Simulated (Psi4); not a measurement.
# M06-2X/def2-SVPD (core potential) run of SnH3OF (SMILES [OH][SnH2][F])

What is the vertical singlet–triplet gap of SnH3OF at M06-2X/def2-SVPD (core potential)? 

The calculation is run with Psi4 1.11.

6 further runs of the same task are left out: 6 that didn't finish. Runs told in other sessions of the task aren't counted.

**1. The molecule**

SnH3OF has 6 atoms, charge 0, and is taken as a singlet. As SMILES, `[OH][SnH2][F]`. Geometry: relaxed at PBE0-D4/def2-TZVP. This is one conformer, not always the lowest.

Bond lengths: O1–Sn2 1.948 Å, Sn2–F3 1.922 Å, O1–H4 0.960 Å, Sn2–H5 1.701 Å, Sn2–H6 1.692 Å. Angles: O1–Sn2–F3 105.3°, O1–Sn2–H5 111.8°, O1–Sn2–H6 106.0°, F3–Sn2–H5 104.3°, F3–Sn2–H6 107.5°, Sn2–O1–H4 114.0°, H5–Sn2–H6 120.8°.

**2. A single-point energy at M06-2X/def2-SVPD (core potential)**

Input file job.json:

```json
{
 "schema_name": "qcschema_input",
 "schema_version": 1,
 "molecule": {
  "schema_name": "qcschema_molecule",
  "schema_version": 2,
  "symbols": ["O", "Sn", "F", "H", "H", "H"],
  "geometry": [-2.67282863, -0.6292788, -0.8031336, 0.57126421, 0.48358092, 0.5361153, 2.66281308, -2.48517883, 0.57088626, -2.58627917, -1.2957852, -2.48820239, 2.07132881, 2.48895828, -1.4779548, 0.03307021, 1.31657219, 3.57517286],
  "molecular_charge": 0,
  "molecular_multiplicity": 1,
  "fix_symmetry": "c1",
  "fix_com": true,
  "fix_orientation": true
 },
 "driver": "energy",
 "model": {
  "method": "m06-2x",
  "basis": "def2-SVPD"
 },
 "keywords": {
  "puream": true,
  "e_convergence": 1e-09,
  "d_convergence": 1e-08,
  "scf_type": "pk",
  "dft_radial_points": 99,
  "dft_spherical_points": 590,
  "scf_properties": ["WIBERG_LOWDIN_INDICES", "LOWDIN_CHARGES", "QUADRUPOLE"]
 }
}
```

The run is started by

```console
psi4 --qcschema job.json -n 1 --memory 2200MB
```

stdout:

```text
[...]
    !!!  WARNING: ECP capability is in beta. Please check occupations closely.  !!!
[...]
  Running in c1 symmetry.
[...]
  Nuclear repulsion =  145.590402903638193
[...]
  Multiplicity = 1
[...]
  Nalpha       = 21
  Nbeta        = 21
[...]
    Number of basis functions: 102
[...]
   @RKS iter   1:  -390.65540183774408   -1.47990e+00   8.20452e-03 DIIS/ADIIS
[...]
   @RKS iter  11:  -390.93496232316596   -9.77707e-12   4.01954e-09 DIIS
[...]
    Orbital Energies [Eh]
    ---------------------
    Doubly Occupied:
       1A    -25.205650     2A    -19.640838     3A     -5.372599
       4A     -3.689475     5A     -3.687669     6A     -3.685548
       7A     -1.269068     8A     -1.213206     9A     -1.199832
      10A     -1.197621    11A     -1.196263    12A     -1.171961
      13A     -1.069879    14A     -0.618486    15A     -0.541204
      16A     -0.486391    17A     -0.484624    18A     -0.468117
      19A     -0.423038    20A     -0.410945    21A     -0.389149
[...]
  @RKS Final Energy:  -390.93496232316596
   => Energetics <=
    Nuclear Repulsion Energy =            145.5904029036381928
    One-Electron Energy =                -911.0461084014089010
    Two-Electron Energy =                 392.9662341326359751
    DFT Exchange-Correlation Energy =     -18.4454909580312147
    Empirical Dispersion Energy =           0.0000000000000000
    VV10 Nonlocal Energy =                  0.0000000000000000
    Total Energy =                       -390.9349623231659621
[...]
 Multipole Moments:
 ------------------------------------------------------------------------------------
     Multipole            Electronic (a.u.)      Nuclear  (a.u.)        Total (a.u.)
 ------------------------------------------------------------------------------------
 L = 1.  Multiply by 2.5417464519 to convert [e a0] to [Debye]
 Dipole X            :        -14.6555728           14.6686211            0.0130483
 Dipole Y            :         15.2329610          -14.2523144            0.9806466
 Dipole Z            :        -10.3496551           10.1164598           -0.2331953
 Magnitude           :                                                    1.0080764
 L = 2.  Multiply by 1.3450342976 to convert [e a0^2] to [Debye ang]
 Quadrupole XX       :       -170.6172397          139.1271427          -31.4900970
 Quadrupole XY       :         34.0801186          -31.4746581            2.6054604
[...]
```

The result, in JSON:

```text
{
 "driver": "energy",
 "model": {
  "method": "m06-2x",
  "basis": "def2-SVPD"
 },
 "success": true,
 "return_result": -390.93496232316596,
 "properties": {
  "calcinfo_nbasis": 102,
  "calcinfo_nmo": 102,
  "calcinfo_nalpha": 21,
  "calcinfo_nbeta": 21,
  "calcinfo_natom": 6,
  "nuclear_repulsion_energy": 145.5904029036382,
  "return_energy": -390.93496232316596,
  "scf_one_electron_energy": -911.0461084014089,
  "scf_two_electron_energy": 392.966234132636,
  "scf_xc_energy": -18.445490958031215,
  "scf_dipole_moment": [0.013048335751362217, 0.9806466047118398, -0.23319526841189742],
  "scf_total_energy": -390.93496232316596,
  "scf_iterations": 11
 }
}
```

Run time: 22 s. Hardware: 1 thread of Intel Xeon 6975P-C (Granite Rapids), shared host; peak memory 1.2 GiB.

**3. The triplet at the same level**

Input file fh3osn.xyz:

```xyz
6
FH3OSn
O     -1.414400    -0.333000    -0.425000
Sn     0.302300     0.255900     0.283700
F      1.409100    -1.315100     0.302100
H     -1.368600    -0.685700    -1.316700
H      1.096100     1.317100    -0.782100
H      0.017500     0.696700     1.891900
```

Input file job.py:

```python
import psi4

psi4.set_memory('2200 MB')
psi4.set_num_threads(1)
psi4.core.set_output_file('run.log', False)

with open('fh3osn.xyz') as f:
    atoms = ''.join(f.readlines()[2:])
mol = psi4.geometry('0 3\n' + atoms + 'symmetry c1\nno_reorient\nno_com')

psi4.set_options({
    'reference': 'uks',
    'puream': True,
    'e_convergence': 1e-09,
    'd_convergence': 1e-06,
    'scf_type': 'pk',
    'dft_radial_points': 99,
    'dft_spherical_points': 590,
    'maxiter': 150,
    'orbital_optimizer_package': 'ooo',
})

energy_value, wavefunction = psi4.energy('m06-2x/def2-SVPD', molecule=mol, return_wfn=True)
psi4.oeprop(wavefunction, 'LOWDIN_CHARGES', 'WIBERG_LOWDIN_INDICES', 'QUADRUPOLE', title='M06-2X')
print('E =', round(energy_value, 9))
```

The run is started by

```console
python job.py
```

run.log:

```text
[...]
    !!!  WARNING: ECP capability is in beta. Please check occupations closely.  !!!
[...]
  Running in c1 symmetry.
[...]
  Nuclear repulsion =  145.590402924990826
[...]
  Multiplicity = 3
[...]
  Nalpha       = 22
  Nbeta        = 20
[...]
    Number of basis functions: 102
[...]
   @UKS iter   1:  -390.30933540924389   -3.90309e+02   8.84326e-03 ADIIS+DIIS
[...]
   @UKS iter 111:  -390.68757968297649   -5.55076e-10   3.28378e-08 Converged
[...]
   @S^2 Observed:                2.007803313E+00
[...]
    Orbital Energies [Eh]
    ---------------------
    Alpha Occupied:
       1A    -25.203454     2A    -19.808317     3A     -5.370120
       4A     -3.688907     5A     -3.684600     6A     -3.680427
       7A     -1.283915     8A     -1.264683     9A     -1.198131
      10A     -1.197231    11A     -1.192422    12A     -1.184076
      13A     -1.164087    14A     -0.715444    15A     -0.628805
      16A     -0.609366    17A     -0.546139    18A     -0.482872
      19A     -0.482442    20A     -0.462361    21A     -0.407148
      22A     -0.150098
    Alpha Virtual:
      23A     -0.000990    24A      0.013229    25A      0.037030
[...]
  @UKS Final Energy:  -390.68757968297768
   => Energetics <=
    Nuclear Repulsion Energy =            145.5904029249908262
    One-Electron Energy =                -909.6786200554167863
    Two-Electron Energy =                 391.7921493530976136
    DFT Exchange-Correlation Energy =     -18.3915119056493523
    Empirical Dispersion Energy =           0.0000000000000000
    VV10 Nonlocal Energy =                  0.0000000000000000
    Total Energy =                       -390.6875796829776846
  UHF NO Occupations:
  HONO-2 :   20  A 1.9977770
  HONO-1 :   21  A 1.0000000
[...]
 Multipole Moments:
 ------------------------------------------------------------------------------------
     Multipole            Electronic (a.u.)      Nuclear  (a.u.)        Total (a.u.)
 ------------------------------------------------------------------------------------
 L = 1.  Multiply by 2.5417464519 to convert [e a0] to [Debye]
 Dipole X            :        -15.5010095           14.6686211           -0.8323884
 Dipole Y            :         14.8793867          -14.2523144            0.6270723
 Dipole Z            :        -10.1275558           10.1164598           -0.0110959
 Magnitude           :                                                    1.0422155
 L = 2.  Multiply by 1.3450342976 to convert [e a0^2] to [Debye ang]
 Quadrupole XX       :       -169.9210155          139.1271429          -30.7938726
 Quadrupole XY       :         34.2679786          -31.4746582            2.7933204
[...]
```

The script printed:

```text
E = -390.687579683
```

Run time: 5.1 min. Hardware: 1 thread of Intel Xeon 6975P-C (Granite Rapids), shared host; peak memory 1.1 GiB.

**4. Summary of results**

At M06-2X/def2-SVPD (core potential):

| quantity | value |
| --- | --- |
| singlet: total energy | -390.93496 Eh |
| singlet: dipole moment | 2.56 D |
| singlet: HOMO energy | -10.59 eV |
| singlet: LUMO energy | 0.13 eV |
| singlet: HOMO–LUMO gap | 10.72 eV |
| triplet: total energy | -390.68758 Eh |
| triplet: dipole moment | 2.65 D |
| triplet: HOMO energy (highest over α and β) | -4.08 eV |
| triplet: ⟨S²⟩ | 2.008 |
| vertical energy of the triplet above the singlet | 6.732 eV |

What this shows: At this shape the triplet lies 6.73 eV (155 kcal/mol) above the singlet.
